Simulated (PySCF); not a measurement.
# C₃H₅ClGeO: core binding energies at several levels of theory, part 4 of 4

PySCF 2.14.0. Atoms count from 0. The steps go on from the part before.

### 10 Core-electron binding energies: SCAN, non-relativistic

Job settings and geometry (Å):

```
{"job": {"kind": "xps", "x2c": false}, "charge": 0, "multiplicity": 1}
O     -2.864303     0.584042    -0.737488
C     -2.061666    -0.250762    -0.690218
C     -1.118079    -1.175172    -0.638674
C     -0.238620    -1.337994     0.549103
Cl    -0.699582    -2.792752     1.548468
Ge     1.657852    -1.564342     0.039007
H     -1.058136    -1.864395    -1.486039
H     -0.330535    -0.477520     1.226070
H      1.729443    -2.752850    -0.933143
H      2.135629    -0.278547    -0.663246
H      2.500338    -1.836260     1.293681
```

With the program's defaults for keys left out, this is: delta-SCF UKS SCAN, pcX-2 on the ionised atom, pcseg-1 elsewhere, non-relativistic.

Output:

```text
ground state, core basis on atom 0 (O), 157 functions
  cycle   1  E = -2729.29302324  |g| = 7.08e-01
  cycle   2  E = -2728.85737114  |g| = 1.67e+00
  cycle   3  E = -2729.35682489  |g| = 3.48e-01
  cycle   4  E = -2729.38440933  |g| = 1.16e-01
  cycle   5  E = -2729.38766721  |g| = 3.68e-02
  cycle   6  E = -2729.38802151  |g| = 1.15e-02
  cycle   7  E = -2729.38804791  |g| = 5.36e-03
  cycle   8  E = -2729.38804924  |g| = 1.39e-03
  cycle   9  E = -2729.38805401  |g| = 2.51e-04
  E(ground) = -2729.52767533 Eh
hole in O 1s of atom 0
  cycle   1  E = -2708.71565544  |g| = 2.22e+00
  cycle   2  E = -2704.67855460  |g| = 3.21e+00
  cycle   3  E = -2707.96636759  |g| = 1.42e+00
  cycle   4  E = -2708.19813038  |g| = 1.27e+00
  cycle   5  E = -2709.49509974  |g| = 2.76e-01
  cycle   6  E = -2709.54120456  |g| = 1.82e-01
  cycle   7  E = -2709.55559969  |g| = 7.00e-02
  cycle   8  E = -2709.55787521  |g| = 3.29e-02
  cycle   9  E = -2709.55844306  |g| = 1.33e-02
  cycle  10  E = -2709.55853701  |g| = 3.51e-03
  cycle  11  E = -2709.55854687  |g| = 1.53e-03
  cycle  12  E = -2709.55854788  |g| = 7.42e-04
  cycle  13  E = -2709.55854917  |g| = 4.35e-04
  E(ion) = -2709.69865236 Eh   <S^2> = 0.7707   hole on atom = 1.000   binding energy = 539.575 eV
ground state, core basis on atom 1 (C), 157 functions
  cycle   1  E = -2729.36495288  |g| = 9.42e-02
  cycle   2  E = -2729.35565063  |g| = 2.30e-01
  cycle   3  E = -2729.36625678  |g| = 1.89e-02
  cycle   4  E = -2729.36629318  |g| = 1.42e-02
  cycle   5  E = -2729.36634854  |g| = 1.42e-03
  cycle   6  E = -2729.36634694  |g| = 3.38e-04
  E(ground) = -2729.51022389 Eh
hole in C 1s of atom 1
  cycle   1  E = -2717.98763803  |g| = 1.50e+00
  cycle   2  E = -2713.20725101  |g| = 2.93e+00
  cycle   3  E = -2717.14605269  |g| = 1.45e+00
  cycle   4  E = -2717.89654658  |g| = 1.09e+00
  cycle   5  E = -2718.35707190  |g| = 6.09e-01
  cycle   6  E = -2718.53090896  |g| = 2.07e-01
  cycle   7  E = -2718.55813773  |g| = 5.71e-02
  cycle   8  E = -2718.55935455  |g| = 3.39e-02
  cycle   9  E = -2718.56011419  |g| = 1.10e-02
  cycle  10  E = -2718.56019651  |g| = 1.30e-02
  cycle  11  E = -2718.56035815  |g| = 6.89e-03
  cycle  12  E = -2718.56047242  |g| = 5.03e-03
  cycle  13  E = -2718.56050545  |g| = 2.14e-03
  cycle  14  E = -2718.56050780  |g| = 9.87e-04
  cycle  15  E = -2718.56050760  |g| = 3.18e-04
  E(ion) = -2718.70155148 Eh   <S^2> = 0.9263   hole on atom = 1.000   binding energy = 294.119 eV
ground state, core basis on atom 2 (C), 157 functions
  cycle   1  E = -2729.36221838  |g| = 4.68e-02
  cycle   2  E = -2729.36169510  |g| = 5.93e-02
  cycle   3  E = -2729.36218514  |g| = 3.16e-02
  cycle   4  E = -2729.36233151  |g| = 1.39e-02
  cycle   5  E = -2729.36238257  |g| = 1.65e-03
  cycle   6  E = -2729.36238163  |g| = 5.33e-04
  cycle   7  E = -2729.36238054  |g| = 1.11e-04
  E(ground) = -2729.50553840 Eh
hole in C 1s of atom 2
  cycle   1  E = -2718.08620067  |g| = 1.52e+00
  cycle   2  E = -2716.80058954  |g| = 2.20e+00
  cycle   3  E = -2718.34224827  |g| = 8.64e-01
  cycle   4  E = -2718.54791503  |g| = 5.44e-01
  cycle   5  E = -2718.65430645  |g| = 1.33e-01
  cycle   6  E = -2718.66081251  |g| = 5.92e-02
  cycle   7  E = -2718.66252118  |g| = 1.51e-02
  cycle   8  E = -2718.66265412  |g| = 4.28e-03
  cycle   9  E = -2718.66266933  |g| = 1.53e-03
  cycle  10  E = -2718.66267486  |g| = 9.29e-04
  cycle  11  E = -2718.66267204  |g| = 3.24e-04
  E(ion) = -2718.80401705 Eh   <S^2> = 0.7723   hole on atom = 1.000   binding energy = 291.203 eV
ground state, core basis on atom 3 (C), 157 functions
  cycle   1  E = -2729.36274749  |g| = 4.20e-02
  cycle   2  E = -2729.36254968  |g| = 3.30e-02
  cycle   3  E = -2729.36249167  |g| = 3.80e-02
  cycle   4  E = -2729.36282150  |g| = 9.82e-03
  cycle   5  E = -2729.36284200  |g| = 1.78e-03
  cycle   6  E = -2729.36284372  |g| = 3.64e-04
  E(ground) = -2729.50453500 Eh
hole in C 1s of atom 3
  cycle   1  E = -2718.03315576  |g| = 1.52e+00
  cycle   2  E = -2716.15225686  |g| = 2.43e+00
  cycle   3  E = -2718.39807855  |g| = 6.77e-01
  cycle   4  E = -2718.38395140  |g| = 7.42e-01
  cycle   5  E = -2718.60253190  |g| = 2.22e-01
  cycle   6  E = -2718.62069497  |g| = 9.36e-02
  cycle   7  E = -2718.62612764  |g| = 2.18e-02
  cycle   8  E = -2718.62642547  |g| = 5.03e-03
  cycle   9  E = -2718.62644678  |g| = 2.17e-03
  cycle  10  E = -2718.62645350  |g| = 1.18e-03
  cycle  11  E = -2718.62645784  |g| = 4.80e-04
  E(ion) = -2718.76445811 Eh   <S^2> = 0.7782   hole on atom = 1.000   binding energy = 292.252 eV
ground state, core basis on atom 4 (Cl), 168 functions
  cycle   1  E = -2729.38180808  |g| = 3.30e-02
  cycle   2  E = -2729.38181306  |g| = 1.83e-02
  cycle   3  E = -2729.38184875  |g| = 1.51e-02
  cycle   4  E = -2729.38189042  |g| = 7.67e-03
  cycle   5  E = -2729.38190115  |g| = 1.91e-03
  cycle   6  E = -2729.38190203  |g| = 2.73e-04
  E(ground) = -2729.50900997 Eh
hole in Cl 1s of atom 4
  cycle   1  E = -2624.56887661  |g| = 5.42e+00
  cycle   2  E = -2624.38867138  |g| = 2.37e+00
  cycle   3  E = -2618.56348507  |g| = 3.06e+00
  cycle   4  E = -2625.70597313  |g| = 4.72e-01
  cycle   5  E = -2625.69308106  |g| = 5.11e-01
  cycle   6  E = -2625.80042671  |g| = 1.79e-01
  cycle   7  E = -2625.81238426  |g| = 5.52e-02
  cycle   8  E = -2625.81369765  |g| = 1.51e-02
  cycle   9  E = -2625.81380960  |g| = 5.40e-03
  cycle  10  E = -2625.81382516  |g| = 2.61e-03
  cycle  11  E = -2625.81382635  |g| = 7.94e-04
  cycle  12  E = -2625.81382417  |g| = 1.62e-04
  E(ion) = -2625.95014235 Eh   <S^2> = 0.7533   hole on atom = 1.000   binding energy = 2817.980 eV
hole in Cl 2p of atom 4
  cycle   1  E = -2721.32487872  |g| = 1.70e+00
  cycle   2  E = -2720.67904591  |g| = 1.59e+00
  cycle   3  E = -2721.31402249  |g| = 9.00e-01
  cycle   4  E = -2721.75630698  |g| = 3.04e-01
  cycle   5  E = -2721.76343886  |g| = 2.85e-01
  cycle   6  E = -2721.79705418  |g| = 9.52e-02
  cycle   7  E = -2721.80087850  |g| = 2.15e-02
  cycle   8  E = -2721.80109576  |g| = 5.88e-03
  cycle   9  E = -2721.80111392  |g| = 1.65e-03
  cycle  10  E = -2721.80111843  |g| = 4.23e-04
  E(ion) = -2721.93736538 Eh   <S^2> = 0.7528   hole on atom = 1.001   binding energy = 206.035 eV
  2p3/2 = 205.432 eV   2p1/2 = 207.059 eV
```

It took 44 s on 1 thread of Arm Neoverse V1, shared host; peak memory 0.62 GiB.

The holes in one table. −ε is the ground-state orbital energy:

```csv
hole,stands for,environment,ΔSCF (eV; 2p as the shell's mean),−ε (eV),⟨S²⟩
O1s on O0,O0,carbonyl oxygen,539.58,518.6,0.771
C1s on C1,C1,central carbon of a ketene,294.12 (doubtful),277.3,0.926
C1s on C2,C2,terminal carbon of a ketene,291.20,274.5,0.772
C1s on C3,C3,allylic sp3 CH bonded to Cl and Ge,292.25,276.0,0.778
Cl1s on Cl4,Cl4,chlorine bonded to C,2817.98,2753.5,0.753
Cl2p on Cl4,Cl4,chlorine bonded to C,205.97,193.2,0.753
```

Doubtful: the ion did not converge, its hole moved, or its ⟨S²⟩ is well above 0.75.

With the spin-orbit splitting: Cl4 2p3/2 205.43, 2p1/2 207.06 eV. The table gives each 2p level as the mean over the whole 2p shell (two parts 2p3/2, one part 2p1/2), which differs a little from the single hole in the log.

### 11 Results

What follows sums up all 4 parts.

| quantity | value |
| --- | --- |
| point group | C1 |
| rotational constants (main isotopes) | 2.37, 1.03, 0.75 GHz |
| C1s binding energies, SCAN/pcX-2 (standing for 2 of 3 atoms) | C3 292.36, C2 291.30 eV |
| O1s binding energies, SCAN/pcX-2 | O0 539.96 eV |
| Cl1s binding energies, SCAN/pcX-2 | Cl4 2828.02 eV |
| Cl2p binding energies, SCAN/pcX-2 | Cl4 205.99 eV |
| C1s binding energies, B3LYP/pcX-2 | C1 294.46, C3 292.28, C2 291.37 eV |
| O1s binding energies, B3LYP/pcX-2 | O0 539.78 eV |
| Cl1s binding energies, B3LYP/pcX-2 | Cl4 2825.66 eV |
| Cl2p binding energies, B3LYP/pcX-2 | Cl4 205.59 eV |
| C1s binding energies, PBE0/pcX-2 | C1 293.93, C3 291.88, C2 290.85 eV |
| O1s binding energies, PBE0/pcX-2 | O0 539.30 eV |
| Cl1s binding energies, PBE0/pcX-2 | Cl4 2825.06 eV |
| Cl2p binding energies, PBE0/pcX-2 | Cl4 205.42 eV |
| C1s binding energies, PBE/pcX-2 | C1 293.07, C3 291.36, C2 290.41 eV |
| O1s binding energies, PBE/pcX-2 | O0 538.91 eV |
| Cl1s binding energies, PBE/pcX-2 | Cl4 2823.53 eV |
| Cl2p binding energies, PBE/pcX-2 | Cl4 204.91 eV |
| C1s binding energies, HF/pcX-2 (standing for 2 of 3 atoms) | C3 292.26, C2 291.17 eV |
| O1s binding energies, HF/pcX-2 | O0 539.32 eV |
| Cl1s binding energies, HF/pcX-2 | Cl4 2829.13 eV |
| Cl2p binding energies, HF/pcX-2 | Cl4 205.55 eV |
| C1s binding energies, SCAN/pcX-1 (standing for 2 of 3 atoms) | C3 292.36, C2 291.34 eV |
| O1s binding energies, SCAN/pcX-1 | O0 540.07 eV |
| Cl1s binding energies, SCAN/pcX-1 | Cl4 2828.02 eV |
| Cl2p binding energies, SCAN/pcX-1 | Cl4 206.07 eV |
| C1s binding energies, SCAN/def2-TZVP (standing for 2 of 3 atoms) | C3 292.80, C2 291.73 eV |
| O1s binding energies, SCAN/def2-TZVP | O0 540.57 eV |
| Cl1s binding energies, SCAN/def2-TZVP | Cl4 2832.19 eV |
| Cl2p binding energies, SCAN/def2-TZVP | Cl4 206.54 eV |
| C1s binding energies, SCAN/pcX-2, non-relativistic (standing for 2 of 3 atoms) | C3 292.25, C2 291.20 eV |
| O1s binding energies, SCAN/pcX-2, non-relativistic | O0 539.58 eV |
| Cl1s binding energies, SCAN/pcX-2, non-relativistic | Cl4 2817.98 eV |
| Cl2p binding energies, SCAN/pcX-2, non-relativistic | Cl4 205.97 eV |

What this shows: Single values in the summary come from the first sound run of each kind (SCAN/pcX-2), which need not be the best level. The start of the PBE0/def2-SVP relaxation was shaken at random by about 0.01 Å, so part of the energy gained, and of the first lengths quoted, undoes that. Relaxing lowered the energy by 0.269 eV in 13 steps; the close pair that moved most is Ge5–H8, from 1.479 to 1.537 Å. At SCAN/pcX-2: The C1s levels kept as sound span 1.06 eV, from C2 (terminal carbon of a ketene) up to C3 (allylic sp3 CH bonded to Cl and Ge). Only 2 of the 3 C atoms are covered by sound results. At B3LYP/pcX-2: C1 (central carbon of a ketene) binds its C1s electron 3.09 eV more tightly than C2 (terminal carbon of a ketene). At PBE0/pcX-2: The C1s levels kept as sound span 3.08 eV, from C2 (terminal carbon of a ketene) up to C1 (central carbon of a ketene). At PBE/pcX-2: C1 (central carbon of a ketene) binds its C1s electron 2.66 eV more tightly than C2 (terminal carbon of a ketene). At HF/pcX-2: The C1s levels kept as sound span 1.08 eV, from C2 (terminal carbon of a ketene) up to C3 (allylic sp3 CH bonded to Cl and Ge). At SCAN/def2-TZVP: The C1s levels kept as sound span 1.07 eV, from C2 (terminal carbon of a ketene) up to C3 (allylic sp3 CH bonded to Cl and Ge). At SCAN/pcX-2, non-relativistic: The C1s levels kept as sound span 1.05 eV, from C2 (terminal carbon of a ketene) up to C3 (allylic sp3 CH bonded to Cl and Ge).
